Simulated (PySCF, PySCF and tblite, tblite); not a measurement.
# C₆H₆O₃: conformers and averaged spectra, part 2 of 2

PySCF and tblite. Atoms count from 0. Earlier steps stand in the parts before.

## (10) Couplings, conformer 2: B3LYP/pcSseg-1+pcJ-1

What the job is given:

```
{"job": {"xc": "B3LYP", "basis": {"default": "pcSseg-1", "H": "pcJ-1"}, "nuclei": ["H", "F", "P", "Si", "B"], "kind": "j"}, "charge": 0, "multiplicity": 1}
C      2.940855     0.256607     0.237589
O      1.705453    -0.380168     0.505548
C      0.651847     0.437153     0.652342
O      0.723781     1.636895     0.565856
C     -0.583209    -0.307464     0.927948
C     -1.881200     0.266516     1.127242
C     -2.714598    -0.783388     1.350262
O     -2.027496    -1.951155     1.302820
C     -0.746100    -1.661747     1.048736
H      3.683757    -0.543142     0.136310
H      2.886917     0.846343    -0.690475
H      3.220263     0.933767     1.058296
H     -2.127581     1.325030     1.101375
H     -3.779433    -0.864990     1.550550
H     -0.052512    -2.494826     0.978572
```

The program printed:

```text
coarse grid: 13496 points
cycle   1  E = -457.5858101878  dE =  1.776e+00  |g| = 1.016e+00  |ddm| = 3.593e+00
cycle   2  E = -457.1013676986  dE =  4.844e-01  |g| = 1.889e+00  |ddm| = 2.426e+00
cycle   3  E = -457.7488816809  dE = -6.475e-01  |g| = 3.591e-01  |ddm| = 1.875e+00
cycle   4  E = -457.7718653104  dE = -2.298e-02  |g| = 1.171e-01  |ddm| = 3.282e-01
cycle   5  E = -457.7740251606  dE = -2.160e-03  |g| = 2.826e-02  |ddm| = 7.455e-02
cycle   6  E = -457.7741815142  dE = -1.564e-04  |g| = 1.099e-02  |ddm| = 3.072e-02
cycle   7  E = -457.7742056926  dE = -2.418e-05  |g| = 4.413e-03  |ddm| = 1.258e-02
cycle   8  E = -457.7742100372  dE = -4.345e-06  |g| = 1.025e-03  |ddm| = 4.022e-03
final grid: 133104 points
cycle   9  E = -457.8757859579  dE = -3.961e-05  |g| = 7.287e-03  |ddm| = 2.761e-02
cycle  10  E = -457.8757713793  dE =  1.458e-05  |g| = 1.145e-02  |ddm| = 1.323e-02
cycle  11  E = -457.8757960822  dE = -2.470e-05  |g| = 2.079e-03  |ddm| = 9.228e-03
cycle  12  E = -457.8757968538  dE = -7.716e-07  |g| = 3.914e-04  |ddm| = 1.555e-03
cycle  13  E = -457.8757968759  dE = -2.208e-08  |g| = 1.740e-04  |ddm| = 3.843e-04
cycle  14  E = -457.8757968815  dE = -5.583e-09  |g| = 4.196e-05  |ddm| = 1.356e-04
cycle  15  E = -457.8757968818  dE = -3.322e-10  |g| = 1.630e-05  |ddm| = 5.075e-05
converged SCF energy = -457.8757968818

Indirect spin-spin couplings (Hz)
  i      j    bonds     total        FC       PSO       DSO        SD
  9 H   10 H    2    -11.145   -10.895     2.314    -2.563         -
  9 H   11 H    2    -11.133   -10.884     2.320    -2.569         -
  9 H   12 H    6     -0.165     0.006     0.828    -0.999         -
 10 H   11 H    2    -13.255   -13.127     2.061    -2.190         -
 10 H   13 H    7     -0.159    -0.011     0.654    -0.802         -
 10 H   14 H    6     -0.240    -0.114     0.592    -0.718         -
 11 H   13 H    7     -0.160    -0.011     0.654    -0.802         -
 11 H   14 H    6     -0.242    -0.119     0.575    -0.699         -
 12 H   13 H    3      2.212     2.520     0.880    -1.188         -
 12 H   14 H    4      0.384     0.784     1.803    -2.203         -
 13 H   14 H    4      1.256     1.634     1.949    -2.327         -
```

Wall time 28 s (1 thread of Arm Neoverse V1, shared host); peak memory 0.94 GiB.

In short: HOMO -6.89 eV, LUMO -1.06 eV; dipole 1.55 D.

## (11) Averages: properties at wB97X-D/pcSseg-1 in chloroform

What the job is given:

```
{"job": {"study": "conf", "smiles": "COC(=O)c1ccoc1", "search": {"seed": 4291, "n_embed": 90, "ff_keep": 18, "window": 3.0, "nmax": 8, "temps": [220, 260, 298.15, 340, 380], "t_ref": 298.15, "order": 0.001, "geom": true}, "level": {"nmr": {"xc": "wB97X-D", "basis": "pcSseg-1", "solvent": "chloroform"}, "sp": {"xc": "CAM-B3LYP", "basis": "def2-SVPD", "solvent": "chloroform"}, "j": {"xc": "B3LYP", "basis": {"default": "pcSseg-1", "H": "pcJ-1"}, "nuclei": ["H", "F", "P", "Si", "B"], "top": 4}}, "kind": "conf"}, "charge": 0, "multiplicity": 1}
C      2.940855     0.256607     0.237589
O      1.705453    -0.380168     0.505548
C      0.651847     0.437153     0.652342
O      0.723781     1.636895     0.565856
C     -0.583209    -0.307464     0.927948
C     -1.881200     0.266516     1.127242
C     -2.714598    -0.783388     1.350262
O     -2.027496    -1.951155     1.302820
C     -0.746100    -1.661747     1.048736
H      3.683757    -0.543142     0.136310
H      2.886917     0.846343    -0.690475
H      3.220263     0.933767     1.058296
H     -2.127581     1.325030     1.101375
H     -3.779433    -0.864990     1.550550
H     -0.052512    -2.494826     0.978572
```

The program printed:

```text
conformer  sym    E(xTB)   E(DFT)   G(298.15 K)  weight  dipole/D
    1     Cs      0.000    0.141    0.186   0.4224    2.650
    2     Cs      0.161    0.000    0.000   0.5776    2.031

mean shielding (ppm) by class
class atoms           220 K      260 K   298.15 K      340 K      380 K
  0 C  0            131.881     131.88     131.88    131.879    131.879
  1 O  1            155.112    155.035     154.98    154.934      154.9
  2 C  2             14.617     14.615     14.613     14.612     14.611
  3 O  3            -60.346    -60.161    -60.031    -59.922     -59.84
  4 C  4             60.119     60.114     60.111     60.108     60.105
  5 C  5             66.845     66.861     66.873     66.883      66.89
  6 C  6             34.816     34.818      34.82     34.821     34.822
  7 O  7             28.626     28.629     28.632     28.634     28.636
  8 C  8             28.927     28.898     28.877      28.86     28.847
  9 H  9,10,11       27.464     27.464     27.464     27.463     27.463
 10 H  12            24.252     24.255     24.256     24.258     24.259
 11 H  13            23.789      23.79      23.79     23.791     23.791
 12 H  14            23.197     23.194     23.191     23.189     23.188
```

The search (ETKDG and KDG, MMFF94s, GFN2-xTB) embedded 90 structures, kept 2 distinct ones after the force field and 2 after xTB; 2 were carried on (window 3.0 kcal/mol at the search's own energies). Energies: CAM-B3LYP/def2-SVPD in chloroform with D3(BJ).

The conformers at 298 K:

| no. | group | mirror pair | ΔE xTB | ΔE DFT | ΔG | weight (%) | μ (D) | C0–O1–C2–O3 (°) | O1–C2–C4–C5 (°) | A, B, C (GHz) |
| --- | --- | --- | --- | --- | --- | --- | --- | --- | --- | --- |
| 1 | Cs | no | 0.00 | 0.14 | 0.19 | 42.2 | 2.65 | 0 | 0 | 4.70, 1.03, 0.85 |
| 2 | Cs | no | 0.16 | 0.00 | 0.00 | 57.8 | 2.03 | 0 | -180 | 4.64, 1.04, 0.85 |

Energies in kcal/mol. ΔG holds xTB vibrations and rotation, symmetry numbers and mirror pairs.

Weights (%) by temperature:

| no. | 220 K | 260 K | 298 K | 340 K | 380 K |
| --- | --- | --- | --- | --- | --- |
| 2 | 60.4 | 58.8 | 57.8 | 56.9 | 56.2 |
| 1 | 39.6 | 41.2 | 42.2 | 43.1 | 43.8 |

How the weights hang on the way they are made:

```
                                  scheme    2   1  mean μ (D)
                         DFT free energy   58  42        2.29
            DFT energy, symmetry counted   56  44        2.30
                        DFT energy alone   56  44        2.30
            xTB energy, symmetry counted   43  57        2.38
                         xTB free energy   45  55        2.37
                   lowest conformer only  100   0        2.03
                           equal weights   50  50        2.34
conformers found from three starts alone  100   0        2.03
```

Shifts against references run at the same level (¹³C TMS 185.3, ¹H TMS 31.36, ¹⁷O H2O 339.6 ppm of shielding), by class of atoms, at 298 K:

```csv
atoms,environment,no. 2,no. 1,average
C2,ester carbonyl carbon,170.6,170.7,170.7
C8,aromatic CH next to the ring oxygen,155.6,157.5,156.4
C6,aromatic CH next to the ring oxygen,150.5,150.4,150.5
C4,substituted aromatic carbon,125.0,125.4,125.2
C5,aromatic CH,118.9,117.8,118.4
C0,methyl carbon bonded to O,53.4,53.4,53.4
H14,hydrogen on an aromatic CH next to the ring oxygen,8.07,8.30,8.17
H13,hydrogen on an aromatic CH next to the ring oxygen,7.59,7.55,7.57
H12,hydrogen on an aromatic CH,7.18,7.01,7.11
"H9, H10, H11",hydrogen on a methyl carbon bonded to O,3.89,3.90,3.90
O3,ester carbonyl oxygen,404.7,392.7,399.7
O7,aromatic ring oxygen,311.1,310.9,311.0
O1,ester alkoxy oxygen,182.5,187.6,184.6
```

Couplings (Hz, B3LYP/pcSseg-1+pcJ-1; one pair named for each class), from conformers that hold 100 % of the weight:

```
   pair  bonds  no. 2  no. 1  average
 H9–H10      2  -11.8  -11.9    -11.9
H12–H13      3    2.2    2.2      2.2
H13–H14      4    1.3    1.3      1.3
```

Effective distances for nuclear Overhauser effects, ⟨r⁻⁶⟩^(−1/6) over all pairs of two classes (Å): H12···H13 2.78.

## (12) What came out

The summary covers parts 1 to 2.

| quantity | value |
| --- | --- |
| conformers | 2; the first in weight is no. 2 (Cs), 58 % at 298 K |
| root-mean-square dipole | 2.31 D |
| averaged ¹³C shifts (wB97X-D/pcSseg-1 in chloroform) | 170.7, 156.4, 150.5, 125.2, 118.4, 53.4 ppm |
| averaged ¹H shifts (wB97X-D/pcSseg-1 in chloroform) | 8.17, 7.57, 7.11, 3.90 ppm |

What this shows: Conformer 2 leads with 58 % at 298 K, and its share goes from 60 % at 220 K to 56 % at 380 K. xTB puts no. 1 lowest, DFT no. 2. Among conformers over 5 %, H14 differs by 0.23 ppm, while the average moves by 0.01 ppm from 220 to 380 K.
